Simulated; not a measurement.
# Al6Fe5Co: a trial structure relaxed, part 3 of 4

Aim: relax a trial structure of Al6Fe5Co and see where it ends.

DFT PBE, scalar-relativistic, plane waves, PAW. The steps go on from the part before.

**4. Relaxation on the finer mesh**

The end of the coarse run is made exact in the group found at a tolerance of 0.06 Å and reduced to its primitive cell.

Contents of input.yaml:

```yaml
crystal:
  lattice:
    - [2.8716829762, 0.0, 0.0]
    - [0.0, 2.8716829762, 0.0]
    - [0.0, 0.0, 17.2049813854]
  atoms:
    - { symbol: Al, position: [0.0, 0.0, 0.5833451591] }
    - { symbol: Al, position: [0.0, 0.0, 0.4166548409] }
    - { symbol: Al, position: [0.0, 0.0, 0.2497672441] }
    - { symbol: Al, position: [0.0, 0.0, 0.0836465386] }
    - { symbol: Al, position: [0.0, 0.0, 0.9163534614] }
    - { symbol: Al, position: [0.0, 0.0, 0.7502327559] }
    - { symbol: Fe, position: [0.5, 0.5, 0.5], spin: 0.8 }
    - { symbol: Fe, position: [0.5, 0.5, 0.3333303297], spin: 0.8 }
    - { symbol: Fe, position: [0.5, 0.5, 0.1665578862], spin: 0.8 }
    - { symbol: Fe, position: [0.5, 0.5, 0.8334421138], spin: 0.8 }
    - { symbol: Fe, position: [0.5, 0.5, 0.6666696703], spin: 0.8 }
    - { symbol: Co, position: [0.5, 0.5, 0.0] }
basis:
  ecutwfc: 420
kpoints:
  mp_grid: { grid: [14, 14, 4] }
hamiltonian:
  xc: pbe
scf:
  occupations: { method: gaussian, width: 0.1 }
output:
  forces: true
  stress: true
  eigenvalues: true
  populations: true
magnetization:
  spin_polarized: true
relax:
  adjacent_minimum: "off"
  f_tol: 0.01
  max_steps: 80
  cell: { stress_tol: 0.05 }
```

Command:

```
dft run input.yaml --threads 1 --pin off --max-ram 2560MiB --backend cpu --events-out ev --progress --plain --runs-dir out
```

Standard output:

```text
Warning: RAYON_NUM_THREADS=1 ignored (pool sized by the plan → 1); use --threads N
Engine: dft, aarch64-unknown-linux-gnu
Pseudopotentials: kind: paw
Pseudopotential: Al, paw, valence charge 3, recommended cutoff 420 eV (normal), Al.paw
Pseudopotential: Fe, paw, valence charge 16, recommended cutoff 420 eV (normal), Fe.paw
Pseudopotential: Co, paw, valence charge 17, recommended cutoff 420 eV (normal), Co.paw
Functional definition: PBE
  parameter kappa = 0.804
  parameter beta = 0.06672455060314922
  exchange = pbe_x(kappa = kappa, mu = beta*pi^2/3)
  correlation = pbe_c(beta = beta)
Crystal: 12 atoms, lattice volume = 141.882 Å³
Basis set: ecut = 420 eV, 2765 PW (Γ), exchange–correlation on 40×40×240 points (8 copies of the dense FFT grid, shifted against one another)
Bands: 72, of which v1, the nominal top of the filled ones, is band 58 counted from 1 (57 counted from 0)
Symmetry: 16 space group operations
Space group: P4/mmm (ITA 123), of the structure as read, at distance tolerance 5.2e-5 Å
Magnetic group: BNS 123.339 (UNI 999), of the structure as read, at distance tolerance 5.2e-5 Å
k-points: 108 of 784
Non-local potential: Al, projectors of the file, l = 0: 2, l = 1: 2, l = 2: 1
Non-local potential: Fe, projectors of the file, l = 0: 3, l = 1: 2, l = 2: 3, l = 3: 1
Non-local potential: Co, projectors of the file, l = 0: 3, l = 1: 2, l = 2: 3, l = 3: 1
PAW form: soft (Blöchl's): semilocal exchange-correlation on the pseudo side does not see the compensation charge
PAW one-centre angular grid: Al, 110 points (default); XC on 64 Gauss nodes
PAW one-centre angular grid: Fe, 590 points (default); XC on 64 Gauss nodes
PAW one-centre angular grid: Co, 590 points (default); XC on 64 Gauss nodes
Initial density: superposition of atomic densities (chi_scale 0.1, normalization cell)
Starting moments: Σ|m| = 4 μB on 5 of 12 sites
Initial wavefunctions: pseudopotential atomic-orbital guess
Functional: x = pbe(κ = 0.804, μ = 0.2195149727645171), c = pbe(β = 0.06672455060314922)
SCF iter   1: F=—  HF=-30752.302677 eV  |F-HF|=—  |Δ(HF+E_count)|=         —  Δρ=4.37e-2 (↑4.35e-2 ↓4.37e-2)  dr2=5.97e0  dr2_m=1.09e-1  M=3.923 μB ∫|m|=4.201 μB  β_m=0.30  ethr=3.10e-3  ⟨swp⟩=7.2  Hψ=60142  notcnv=0  defer=74
Mixer restart at iter 1: flushing history
preconditioner: auto → Kerker (q_TF=auto, 2.634 Å⁻¹)  [metal: Δε(μ)=0.001 eV  Ē_g=5.418 eV  σ=0.100 eV  W_gap=0.00  n_scr=50 (ndim 8)  ℏωp=25.5 eV  f_vac=0.000  D(μ)=13.26/eV (n_scr^D=158)]
spin=Collinear: Kerker preconditioning applied to the charge; magnetization (m = ρ↑ − ρ↓) channel mixes plain (no charge-response kernel on spin).
SCF iter   2: F=—  HF=-30750.803890 eV  |F-HF|=—  |Δ(HF+E_count)|=    1.50e0  Δρ=2.21e-2 (↑2.21e-2 ↓1.59e-2)  dr2=1.42e0  dr2_m=7.93e-2  M=3.942 μB ∫|m|=4.292 μB  β_m=0.35  ethr=3.10e-3  ⟨swp⟩=2.1  Hψ=24498  notcnv=0  defer=1418
SCF iter   3: F=—  HF=-30753.863646 eV  |F-HF|=—  |Δ(HF+E_count)|=    3.06e0  Δρ=1.64e-2 (↑1.64e-2 ↓1.16e-2)  dr2=1.28e0  dr2_m=2.79e-2  M=3.831 μB ∫|m|=4.265 μB  β_m=0.68  ethr=1.23e-3  ⟨swp⟩=2.0  Hψ=17236  notcnv=0  defer=1418
SCF iter   4: F=—  HF=-30757.983432 eV  |F-HF|=—  |Δ(HF+E_count)|=    4.12e0  Δρ=1.32e-2 (↑1.02e-2 ↓1.32e-2)  dr2=8.81e-1  dr2_m=5.71e-3  M=3.479 μB ∫|m|=4.150 μB  β_m=0.83  ethr=1.11e-3  ⟨swp⟩=2.5  Hψ=24797  notcnv=0  defer=1413
SCF iter   5: F=—  HF=-30758.072829 eV  |F-HF|=—  |Δ(HF+E_count)|=   8.94e-2  Δρ=1.67e-2 (↑1.66e-2 ↓1.67e-2)  dr2=1.04e0  dr2_m=2.61e-3  M=3.288 μB ∫|m|=4.002 μB  β_m=0.61  ethr=7.66e-4  ⟨swp⟩=2.8  Hψ=32588  notcnv=0  defer=1393
SCF iter   6: F=—  HF=-30757.891162 eV  |F-HF|=—  |Δ(HF+E_count)|=   1.82e-1  Δρ=7.09e-3 (↑7.09e-3 ↓4.28e-3)  dr2=1.21e-1  dr2_m=3.20e-3  M=3.225 μB ∫|m|=3.959 μB  β_m=0.80  ethr=7.66e-4  ⟨swp⟩=2.2  Hψ=27372  notcnv=0  defer=1392
SCF iter   7: F=—  HF=-30757.995248 eV  |F-HF|=—  |Δ(HF+E_count)|=         —  Δρ=3.10e-3 (↑3.10e-3 ↓1.34e-3)  dr2=1.03e-2  dr2_m=4.77e-3  M=3.185 μB ∫|m|=3.896 μB  β_m=0.80  ethr=1.05e-4  ⟨swp⟩=2.0  Hψ=31512  notcnv=0  defer=1384
SCF iter   8: F=—  HF=-30757.999847 eV  |F-HF|=—  |Δ(HF+E_count)|=   4.60e-3  Δρ=1.06e-3 (↑6.61e-4 ↓1.06e-3)  dr2=7.37e-4  dr2_m=7.42e-4  M=3.194 μB ∫|m|=3.892 μB  β_m=0.90  ethr=8.98e-6  ⟨swp⟩=2.0  Hψ=22541  notcnv=0  defer=1384
SCF iter   9: F=—  HF=-30758.000166 eV  |F-HF|=—  |Δ(HF+E_count)|=   3.19e-4  Δρ=7.85e-4 (↑4.92e-4 ↓7.85e-4)  dr2=2.22e-3  dr2_m=4.26e-5  M=3.188 μB ∫|m|=3.882 μB  β_m=0.90  ethr=6.41e-7  ⟨swp⟩=2.0  Hψ=28063  notcnv=0  defer=1384
SCF iter  10: F=—  HF=-30758.000104 eV  |F-HF|=—  |Δ(HF+E_count)|=   6.19e-5  Δρ=4.82e-4 (↑4.76e-4 ↓4.82e-4)  dr2=9.44e-4  dr2_m=4.31e-6  M=3.186 μB ∫|m|=3.879 μB  β_m=0.68  ethr=6.41e-7  ⟨swp⟩=2.0  Hψ=26172  notcnv=0  defer=1384
SCF iter  11: F=—  HF=-30758.000077 eV  |F-HF|=—  |Δ(HF+E_count)|=   2.66e-5  Δρ=8.18e-5 (↑4.60e-5 ↓8.18e-5)  dr2=7.08e-6  dr2_m=4.32e-6  M=3.184 μB ∫|m|=3.877 μB  β_m=0.84  ethr=6.41e-7  ⟨swp⟩=2.0  Hψ=21187  notcnv=0  defer=1384
SCF iter  12: F=—  HF=-30758.000210 eV  |F-HF|=—  |Δ(HF+E_count)|=   1.33e-4  Δρ=7.93e-5 (↑4.99e-5 ↓7.93e-5)  dr2=2.30e-5  dr2_m=1.18e-6  M=3.184 μB ∫|m|=3.876 μB  β_m=0.84  ethr=6.15e-9  ⟨swp⟩=2.0  Hψ=22857  notcnv=0  defer=1384
SCF iter  13: F=—  HF=-30758.000214 eV  |F-HF|=—  |Δ(HF+E_count)|=   4.08e-6  Δρ=4.37e-5 (↑4.37e-5 ↓4.29e-5)  dr2=1.11e-5  dr2_m=3.01e-8  M=3.183 μB ∫|m|=3.876 μB  β_m=0.69  ethr=6.15e-9  ⟨swp⟩=2.1  Hψ=26110  notcnv=0  defer=1384
SCF iter  14: F=—  HF=-30758.000214 eV  |F-HF|=—  |Δ(HF+E_count)|=   5.48e-7  Δρ=1.21e-5 (↑1.21e-5 ↓1.04e-5)  dr2=8.66e-7  dr2_m=2.33e-8  M=3.183 μB ∫|m|=3.876 μB  β_m=0.67  ethr=6.15e-9  ⟨swp⟩=2.0  Hψ=20911  notcnv=0  defer=1384
SCF iter  15: F=—  HF=-30758.000214 eV  |F-HF|=—  |Δ(HF+E_count)|=   1.04e-7  Δρ=8.99e-6 (↑8.26e-6 ↓8.99e-6)  dr2=2.81e-7  dr2_m=1.31e-8  M=3.184 μB ∫|m|=3.876 μB  β_m=0.54  ethr=7.53e-10  ⟨swp⟩=2.0  Hψ=21351  notcnv=0  defer=1384
SCF iter  16: F=—  HF=-30758.000214 eV  |F-HF|=—  |Δ(HF+E_count)|=   1.69e-8  Δρ=2.99e-6 (↑2.79e-6 ↓2.99e-6)  dr2=1.36e-8  dr2_m=6.37e-9  M=3.183 μB ∫|m|=3.876 μB  β_m=0.75  ethr=2.44e-10  ⟨swp⟩=2.0  Hψ=20869  notcnv=0  defer=1384
SCF iter  17: F=—  HF=-30758.000214 eV  |F-HF|=—  |Δ(HF+E_count)|=   1.49e-9  Δρ=2.58e-6 (↑1.56e-6 ↓2.58e-6)  dr2=2.04e-8  dr2_m=1.06e-9  M=3.183 μB ∫|m|=3.876 μB  β_m=0.74  ethr=1.19e-11  ⟨swp⟩=2.0  Hψ=27726  notcnv=0  defer=1384
SCF iter  18: F=—  HF=-30758.000214 eV  |F-HF|=—  |Δ(HF+E_count)|=   1.04e-9  Δρ=1.93e-6 (↑1.72e-6 ↓1.93e-6)  dr2=1.62e-8  dr2_m=4.71e-10  M=3.183 μB ∫|m|=3.876 μB  β_m=0.59  ethr=1.19e-11  ⟨swp⟩=2.0  Hψ=28004  notcnv=0  defer=1384
SCF iter  19: F=-30758.000214 eV  HF=-30758.000214 eV  |F-HF|=2.01e-8  |Δ(HF+E_count)|=  2.98e-10  Δρ=2.25e-6 (↑1.87e-6 ↓2.25e-6)  dr2=2.13e-8  dr2_m=2.78e-10  M=3.183 μB ∫|m|=3.876 μB  ethr=1.19e-11  ⟨swp⟩=8.6  Hψ=55685  notcnv=0
SCF 1 converged in 19 iterations: F = -30758.000214 eV  dr2 = 2.13e-8
relax step   1: F+E_penalty+E_count = -30758.00021360 eV  Δ(F+E_penalty+E_count) = +0.000e0 eV  max|allowed force component| = 5.038e-2 eV/Å  Δτ_max = 0.0000 Å  P = -0.018 GPa  Ω = 141.882 Å³  (19 SCF iters, dr2 threshold 1.00e-7 eV, accepted)
[... 23 lines left out ...]
relax step   2: F+E_penalty+E_count = -30758.00099951 eV  Δ(F+E_penalty+E_count) = -7.859e-4 eV  max|allowed force component| = 2.396e-2 eV/Å  Δτ_max = 0.0048 Å  P = -0.005 GPa  Ω = 141.872 Å³  energy of the carried Pulay correction = +5.264e-6 eV  (14 SCF iters, dr2 threshold 1.59e-7 eV, accepted)
[... 18 lines left out ...]
relax step   3: F+E_penalty+E_count = -30758.00121738 eV  Δ(F+E_penalty+E_count) = -2.179e-4 eV  max|allowed force component| = 3.113e-3 eV/Å  Δτ_max = 0.0042 Å  P = +0.002 GPa  Ω = 141.868 Å³  energy of the carried Pulay correction = +7.249e-6 eV  (13 SCF iters, dr2 threshold 3.59e-8 eV, accepted)
[... 15 lines left out ...]
relax step   4: F+E_penalty+E_count = -30758.00120605 eV  Δ(F+E_penalty+E_count) = +1.132e-5 eV  max|allowed force component| = 3.149e-3 eV/Å  Δτ_max = 0.0000 Å  P = +0.002 GPa  Ω = 141.868 Å³  stress off target by 2.68e-3 GPa  SCF on the basis re-selected at this cell (its energy is not comparable with the rows above)  (9 SCF iters)
basis re-selected at this cell: Δ(F+E_penalty+E_count) = +1.132e-5 eV, ΔP = -0.000 GPa vs the last step (what re-selecting the basis moved, of the pressure what is left beyond the Pulay correction that the steps carried, after the strain that the cell walked since its last selection, with what the two solves' SCF thresholds leave and, on support functions, any second-order correction that the steps lacked; it is no measure of the basis error at this ecutwfc). This SCF's stress stands 2.68e-3 GPa from its target on what of the cell is left free (relax.cell.stress_tol is 5.00e-2 GPa) and its largest allowed force component is 3.15e-3 eV/Å (relax.f_tol is 1.00e-2 eV/Å): within both
an SCF from ferrimagnetic starting moments (0.00, 0.00, 0.00, 0.00, 0.00, 0.00, 0.80, -0.80, -0.80, 0.80, 0.80, 0.00 Bohr magnetons, atom by atom) was not made, so that it is not known whether that order lies lower: the deck asks for what bars it, or types moments that do (magnetization.spin_polarized, in the input reference, names some of the keys), or the run goes by scf.lower_state_search: light, the default, which as a rule tries one only behind a close that has lost an order of both signs, or on which an open d or half-filled 4f shell of a PAW file has lost a moment that was set nearer to Hund's than to what is left; or, under a Hubbard U, one that names an f shell that the input leaves bare beside given moments, or a larger moment for a shell of low spin that is given one. standard, with a start from the atoms, tries one behind each close (in a relaxation, ahead of its steps or at their end). To set out from that order, type those moments (crystal.atoms[].spin; where shells were raised to Hund's moment, beside crystal.symmetry.detect: false) under scf.lower_state_search: light. The bands of the close that named these starting moments, or of the one ahead of a search that led to it (under cold or Methfessel-Paxton smearing those of the Gaussian ahead of it) read a cost of +23.46 meV for the turn to them, carried on from a small turn (+23.46 by the pairs of d shells alone)
SCF converged after 9 iterations
Magnetization: 3.1938 μB (59.0969 up, 55.9031 down)
Absolute magnetization: 3.8931 μB (∫|ρ↑−ρ↓|, with the PAW one-centre terms)
Spin contamination: 0.0809 ħ² per cell (⟨S²⟩ above its minimum at these occupations)
Per-site moments (μB) at R_I (Å): [(-0.026654964230990126, 1.0260551033084584), (-0.026654964230990095, 1.0260551033084586), (-0.02650091144694068, 1.0235614473866554), (-0.010927951449314091, 1.024464834480073), (-0.010927951449314192, 1.0244648344800722), (-0.02650091144694061, 1.0235614473866559), (0.6863510816763847, 1.0260551033084584), (0.7292784194558224, 1.0258191401682903), (0.6469526304291172, 1.0235614473866554), (0.6469526304291177, 1.0235614473866559), (0.7292784194558227, 1.0258191401682901), (-0.09236008375505073, 1.0253283060119676)]
Free energy (F): -30758.001206 eV
Harris-Foulkes:  -30758.001206 eV  (|F-HF|=5.09e-11)
Internal energy: -30757.942670 eV  (E = F + TS)
E sigma→0 (E₀):  -30757.971938 eV
Entropy (-TS):   -0.058536 eV (-4.878 meV/atom)
Fermi energy:    14.099058 eV
--- Per-component energies (eV) ---
  E_band       = -1521.284743
  E_kinetic    = 2393.037827
  E_local      = -17432.291323  (includes V_loc(G=0)·N_el)
  E_nonlocal   = 1598.359294
  E_hartree    = 7542.995847
  E_xc         = -1000.743930
  E_vxc        = -1156.341336  (∫ρ·V_xc dr)
  E_paw        = -11152.871437  (= ΣΔE_a)
  E_vpaw       = -2010.045028  (= ΣTr[D̂ρ^β])
  E_aug_tail   = 0.003855  (compensation charges beyond the density's cutoff)
  E_ewald      = -12706.432802
  E_smearing   = -0.058536  (= −TS)
  E_closure    = 0.000000  (closes the sum)
  Σ components = -30758.001206   (vs F -30758.001206, Δ=0.00e0)
--- Forces (eV/Å), atoms counted from 1 ---
  atom   1  Al     0.00000000     0.00000000    -0.00314939
  atom   2  Al     0.00000000     0.00000000     0.00314939
  atom   3  Al     0.00000000     0.00000000    -0.00142198
  atom   4  Al     0.00000000     0.00000000     0.00056820
  atom   5  Al     0.00000000     0.00000000    -0.00056820
  atom   6  Al     0.00000000     0.00000000     0.00142198
  atom   7  Fe     0.00000000     0.00000000     0.00000000
  atom   8  Fe     0.00000000     0.00000000    -0.00110684
  atom   9  Fe     0.00000000     0.00000000     0.00045183
  atom  10  Fe     0.00000000     0.00000000    -0.00045183
  atom  11  Fe     0.00000000     0.00000000     0.00110684
  atom  12  Co     0.00000000     0.00000000     0.00000000
  max |Σ_I F_I| component: 4.34e-19 eV/Å
--- Stress (GPa, compression-positive) ---
        0.002685       0.000000       0.000000
        0.000000       0.002685       0.000000
        0.000000       0.000000       0.001381
  P = ⅓ Tr σ = 0.0023 GPa (0.023 kbar)
--- Band table (eV; the first three rows and the last of 216) ---
  k-point 0 ↑: bands = ["-80.3133", "-72.6020", "-72.6020", "-72.5478", "-72.5242", "-72.5242", "-43.6475", "-43.5987", "-43.5987", "-38.7142", "-38.7090", "-38.6576", "-38.6576", "-38.6576", "-38.6576", "-38.6315", "-38.6276", "-38.6235", "-38.6145", "-38.6145", "-38.5814", "-38.5814", "-38.5814", "-38.5814", "3.5806", "4.0828", "4.1461", "5.6010", "5.6268", "7.8012", "7.9915", "10.3153", "10.3367", "11.4436", "11.4551", "11.5595", "11.5739", "11.7108", "11.7280", "12.0220", "12.0483", "12.2036", "12.7670", "12.7670", "12.9569", "12.9569", "12.9851", "12.9851", "13.4225", "13.4225", "13.4638", "13.4638", "13.5909", "13.7152", "13.7152", "13.7389", "13.7628", "13.8244", "13.8570", "13.8671", "14.9170", "15.2977", "15.4191", "17.6042", "17.6051", "20.3711", "20.4066", "20.4066", "21.1015", "21.1015", "21.1652", "21.1652"]
[... 3 lines left out ...]
--- Relaxed structure (3 steps of the walk, 3 accepted, 1 SCFs on fresh bases) ---
  F+E_penalty+E_count = -30758.00120605 eV   max|allowed force component| = 3.149e-3 eV/Å   (the final SCF, on the basis selected at the relaxed cell)
  cell:  # Å, volume = 141.8677 Å³
    - [2.8689297849811632, 3.976483476875367e-35, 0.0]
    - [3.976483476875367e-35, 2.8689297849811632, 0.0]
    - [0.0, 0.0, 17.2362829167946]
  atoms:
    - { symbol: Al, position: [-2.5106179006513167e-37, -9.824157002548626e-38, 0.5835086501728468] }
    - { symbol: Al, position: [-1.2007303003115e-37, -9.824157002548626e-38, 0.41649134982715313] }
    - { symbol: Al, position: [-1.68866343143808e-35, -1.1461516502973395e-36, 0.24935448577054822] }
    - { symbol: Al, position: [1.9757471305125566e-36, -9.824157002548626e-38, 0.08333187410786659] }
    - { symbol: Al, position: [1.9757471305125566e-36, 4.093398751061927e-36, 0.9166681258921334] }
    - { symbol: Al, position: [-1.6362679274244873e-35, -6.221966101614129e-37, 0.7506455142294518] }
    - { symbol: Fe, position: [0.5, 0.5, 0.5] }
    - { symbol: Fe, position: [0.5, 0.5, 0.33280577087634283] }
    - { symbol: Fe, position: [0.5, 0.5, 0.16645340415973534] }
    - { symbol: Fe, position: [0.5, 0.5, 0.8335465958402648] }
    - { symbol: Fe, position: [0.5, 0.5, 0.6671942291236572] }
    - { symbol: Co, position: [0.5, 0.5, 0.0] }
--- Löwdin populations: 12 sites ---
  site symbol       q [e]    m [muB]
     0     Al      3.1445    -0.0610
     1     Al      3.1445    -0.0610
     2     Al      3.1425    -0.0614
     3     Al      3.1725    -0.0245
     4     Al      3.1725    -0.0245
     5     Al      3.1425    -0.0614
     6     Fe     15.7001     0.7134
     7     Fe     15.6933     0.7586
     8     Fe     15.7085     0.6733
     9     Fe     15.7085     0.6733
    10     Fe     15.6933     0.7586
    11     Co     16.6093    -0.0920
  spilling = 0.008419 (of n_electrons = 115.000000)
```

Wall time 16 min (1 thread of Arm Neoverse V2, shared host); peak memory 1.6 GiB.

Step by step:

```
step  E - E(step 1) (eV/cell)  largest force component (eV/Å)  pressure (GPa)  volume (Å³)
   1                   0.0000                          0.0504           -0.02       141.88
   2                  -0.0008                          0.0240            0.00       141.87
   3                  -0.0010                          0.0031            0.00       141.87
   4                  -0.0010                          0.0031            0.00       141.87
```

Step 1 is the start. Step 4 repeats the geometry before it on a plane-wave basis chosen anew for that cell, so its energy need not be comparable with the rows above.

|  | before | after | change |
| --- | --- | --- | --- |
| a (Å) | 2.872 | 2.869 | -0.1 % |
| b (Å) | 2.872 | 2.869 | -0.1 % |
| c (Å) | 17.205 | 17.236 | +0.2 % |
| volume (Å³/atom) | 11.82 | 11.82 | 0.0 % |
| shortest distance (Å) | 2.482 | 2.481 | 0.0 % |
| space group (0.01 Å) | P4/mmm | P4/mmm | same |

The run keeps the 16 symmetry operations of the start, so it could not have lowered the symmetry.

Per atom:

| atom | moment in the atom's sphere (μB) | Löwdin electrons |
| --- | --- | --- |
| Al1 | -0.03 | 3.14 |
| Al2 | -0.03 | 3.14 |
| Al3 | -0.03 | 3.14 |
| Al4 | -0.01 | 3.17 |
| Al5 | -0.01 | 3.17 |
| Al6 | -0.03 | 3.14 |
| Fe7 | 0.69 | 15.70 |
| Fe8 | 0.73 | 15.69 |
| Fe9 | 0.65 | 15.71 |
| Fe10 | 0.65 | 15.71 |
| Fe11 | 0.73 | 15.69 |
| Co12 | -0.09 | 16.61 |

The Löwdin counts miss 0.97 of the 115 electrons, which the atomic orbitals do not span, so they are no charges.

(Part 3 of 4 ends here.)
